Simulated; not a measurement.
# Ti2S3: one candidate structure, part 2 of 2

Aim: relax Ti2S3 from this start, A-type sesquioxide type (P-3m1, No. 164), and see where it ends.

DFT PBE, scalar-relativistic, plane waves, PAW.

## 4. A run with other settings

input.yaml

```yaml
crystal:
  lattice:
    - [3.9531162753, 0.0, 0.0]
    - [-1.9765581376, 3.4234991185, 0.0]
    - [0.0, 0.0, 6.5957714331]
  atoms:
    - { symbol: Ti, position: [0.3333333333, 0.6666666667, 0.2416488157], spin: 0.83 }
    - { symbol: Ti, position: [0.6666666667, 0.3333333333, 0.7583511843], spin: 0.83 }
    - { symbol: S, position: [0.0, 0.0, 0.0] }
    - { symbol: S, position: [0.3333333333, 0.6666666667, 0.6366512501] }
    - { symbol: S, position: [0.6666666667, 0.3333333333, 0.3633487499] }
basis:
  ecutwfc: 420
kpoints:
  mp_grid: { grid: [12, 12, 6] }
hamiltonian:
  xc: pbe
scf:
  occupations: { method: gaussian, width: 0.1 }
  max_iter: 80
output:
  forces: true
  eigenvalues: true
  stress: true
magnetization:
  spin_polarized: true
  initial_magnetization: 7
```

The run is started by

```sh
$ dft run input.yaml --threads 1 --pin off --max-ram 2560MiB --backend cpu --events-out ev --progress --plain --runs-dir out
```

Log, shortened:

```text
Warning: RAYON_NUM_THREADS=1 ignored (pool sized by the plan → 1); use --threads N
[...]
Pseudopotentials: kind: paw
Pseudopotential: Ti, paw, valence charge 12, recommended cutoff 420 eV (normal), Ti.paw
Pseudopotential: S, paw, valence charge 6, recommended cutoff 420 eV (normal), S.paw
Functional definition: PBE
[...]
Crystal: 5 atoms, lattice volume = 89.264 Å³
Basis set: ecut = 420 eV, 1763 PW (Γ), exchange–correlation on 54×54×90 points (8 copies of the dense FFT grid, shifted against one another)
Bands: 30, of which v1, the nominal top of the filled ones, is band 21 counted from 1 (20 counted from 0)
Symmetry: 12 space group operations
Space group: P-3m1 (ITA 164), of the structure as read, at distance tolerance 4.5e-5 Å
Magnetic group: BNS 164.85 (UNI 1315), of the structure as read, at distance tolerance 4.5e-5 Å
k-points: 100 of 864
[...]
Starting moments: Σ|m| = 7 μB on 5 of 5 sites
[...]
Spin contamination: 0.0225 ħ² per cell (⟨S²⟩ above its minimum at these occupations)
Per-site moments (μB) at R_I (Å): [(0.7758700521305553, 0.997992409758073), (0.7758700521305553, 0.997992409758073), (-0.027233779221276677, 1.148309435684873), (-0.03595147769164216, 0.997992409758073), (-0.03595147769164228, 0.997992409758073)]
Free energy (F): -7710.677200 eV
[...]
E sigma→0 (E₀):  -7710.661988 eV
Entropy (-TS):   -0.030424 eV (-6.085 meV/atom)
Fermi energy:    10.312555 eV
[...]
--- Forces (eV/Å), atoms counted from 1 ---
  atom   1  Ti     0.00000000     0.00000000    -0.00192508
  atom   2  Ti    -0.00000000    -0.00000000     0.00192508
  atom   3  S     -0.00000000    -0.00000000     0.00000000
  atom   4  S     -0.00000000    -0.00000000    -0.00018435
  atom   5  S      0.00000000     0.00000000     0.00018435
[...]
--- Stress (GPa, compression-positive) ---
        0.013059      -0.000000       0.000000
       -0.000000       0.013059       0.000000
        0.000000       0.000000       0.047250
  P = ⅓ Tr σ = 0.0245 GPa (0.245 kbar)
--- Band table (eV; the first three rows and the last of 200) ---
[...]
```

Run time: 47 s. Hardware: 1 thread of Arm Neoverse V1, shared host; peak memory 0.63 GiB.

## 5. A look at that input

This run ends as converged. That alone doesn't make the input a sound one.

In the input, magnetization.initial_magnetization is 7. What could go wrong: unphysical spin. No harm here: the energy lies within 1 meV an atom of the sound run's.

The way back: delete magnetization.initial_magnetization (the default then holds).

```
    run     ending  energy change  pressure (GPa)  gap (eV)  abs. moment (μB)  force (eV/Å)  cycles     time
 step 3  converged              0             0.0      0.00              2.25          0.00       -  4.8 min
altered  converged   0.0 meV/atom             0.0      0.00              2.25          0.00      12     47 s
```

The changed input (spin start) leaves the energy the same to the digits printed.

## 6. Results

This closing draws on all 2 parts. Changes of volume or cell count from the first structure of part 1.

Formation energies count from the elements, computed with the same settings in runs not shown here.

```
                          quantity                                                                       value
                              cell  a = 3.953 Å, b = 3.953 Å, c = 6.596 Å, α = 90.00°, β = 90.00°, γ = 120.00°
                       space group                                                             P-3m1 (No. 164)
                            volume                                                               17.85 Å³/atom
                   gap on the mesh                                                                none (metal)
formation energy from the elements                                                              -1.030 eV/atom
                    largest moment                                                                     0.78 μB
```

**Reading.** The space group stayed P-3m1, and from the first guess the volume went from 17.29 to 17.85 Å³/atom. With -1.03 eV/atom it lies under the elements, which doesn't yet make it stable against other compounds of them.
